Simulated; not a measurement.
Task: a geometry optimisation of H3ISSi, SMILES S[SiH2]I, with the program's Python interface. Give the script and its output. Settings: B3LYP, def2-SVP basis, multiplicity 1.

```xyz
6

S    -0.9853   -1.4356   -0.1059
Si    0.4579    0.0827    0.2886
I    -0.6220    2.2928    0.2126
H    -1.3673   -0.8586   -1.2860
H     1.5056    0.0002   -0.7812
H     1.0531   -0.1455    1.6258
```

`opt_h3issi.py`
```python
# -*- coding: utf-8 -*-
"""Geometry optimisation of H3ISSi."""

import dft as az
import numpy as np


def main():
    geometry_ang = [
        ("S", (-0.9853, -1.4356, -0.1059)),
        ("Si", (0.4579, 0.0827, 0.2886)),
        ("I", (-0.622, 2.2928, 0.2126)),
        ("H", (-1.3673, -0.8586, -1.286)),
        ("H", (1.5056, 0.0002, -0.7812)),
        ("H", (1.0531, -0.1455, 1.6258)),
    ]
    system = az.Crystal.molecule()
    for symbol, xyz in geometry_ang:
        system = system.atom(symbol, xyz)

    base = (
        system.calculation()
        .basis(gaussian="def2-SVP")
        .functional("b3lyp")
        .scf(lower_state_search="standard")
    )
    symbols = [site.symbol for site in system.cartesian_sites]
    start = np.array([site.position_ang for site in system.cartesian_sites], dtype=float)
    r = base.relax(force_tolerance=0.005, max_steps=100).run().report
    end = np.array(r["positions_ang"])

    print(f"E = {r['free_energy_ev']:.6f} eV = {r['free_energy_ev'] / 27.211386246:.7f} Ha")
    print("converged:", r["converged"], " doubts:", r["published_state_doubts"] or "none")

    print("bond        before    after (A)")
    for i, j in [(0, 1), (0, 3), (1, 2), (1, 4), (1, 5)]:
        d0, d1 = (np.linalg.norm(xyz[i] - xyz[j]) for xyz in (start, end))
        print(f"{symbols[i]}{i}-{symbols[j]}{j}".ljust(10), f"{d0:8.4f} {d1:8.4f}")

    charges = r["charge_distribution"]
    dipole = np.array(charges["dipole_moment_e_ang"]) * 4.803205
    print("dipole (D): {:.3f} {:.3f} {:.3f}, length {:.3f}".format(*dipole, np.linalg.norm(dipole)))
    print("atom  Mulliken   Lowdin")
    for symbol, m, l in zip(symbols, charges["mulliken_charges_e"], charges["lowdin_charges_e"]):
        print(f"{symbol:4s} {m:9.3f} {l:8.3f}")
    with open("h3issi_opt.xyz", "w") as handle:
        handle.write(f"{len(symbols)}\nrelaxed H3ISSi\n")
        handle.writelines(f"{s:2s} {x:11.6f} {y:11.6f} {z:11.6f}\n" for s, (x, y, z) in zip(symbols, end))


if __name__ == "__main__":
    main()
```

```console
$ python opt_h3issi.py
E = -26862.055734 eV = -987.1623405 Ha
converged: True  doubts: none
bond        before    after (A)
S0-Si1       2.1316   2.1485
S0-H3        1.3680   1.3543
Si1-I2       2.4610   2.4815
Si1-H4       1.4997   1.4859
Si1-H5       1.4814   1.4837
dipole (D): 0.587 -0.682 -0.817, length 1.215
atom  Mulliken   Lowdin
S       -0.196    0.103
Si       0.399    0.083
I       -0.196   -0.006
H        0.085   -0.017
H       -0.048   -0.084
H       -0.044   -0.078
```

It writes `h3issi_opt.xyz`:
```text
6
relaxed H3ISSi
S    -1.046026   -1.424891   -0.058205
Si    0.426826    0.106635    0.259954
I    -0.495922    2.409950    0.294361
H    -1.313371   -1.071073   -1.337788
H     1.466972    0.095396   -0.801072
H     1.003521   -0.180017    1.596650
```

These settings explore the input space; basis and method may be short of convergence. The end point is the stationary point reached from this start; no frequency run checks that it is a minimum, and the basis set is modest. def2 sets replace the cores of elements past krypton by effective core potentials. The Löwdin charges here are taken after orthogonalising the functions within each atom; they differ from plain Löwdin charges, and their signs can be unphysical. b3lyp holds the VWN-RPA fit, as in Gaussian; the form of ORCA and Turbomole is b3lyp5. Finished in 16 s on 1 thread of Intel(R) Xeon(R) 6975P-C (Granite Rapids), with other jobs on the host, peak memory 0.24 GiB.

(A comment or docstring line of the script was reworded after the run, the code is as it ran; lines on the test bed's own set-up are left out of the output.)
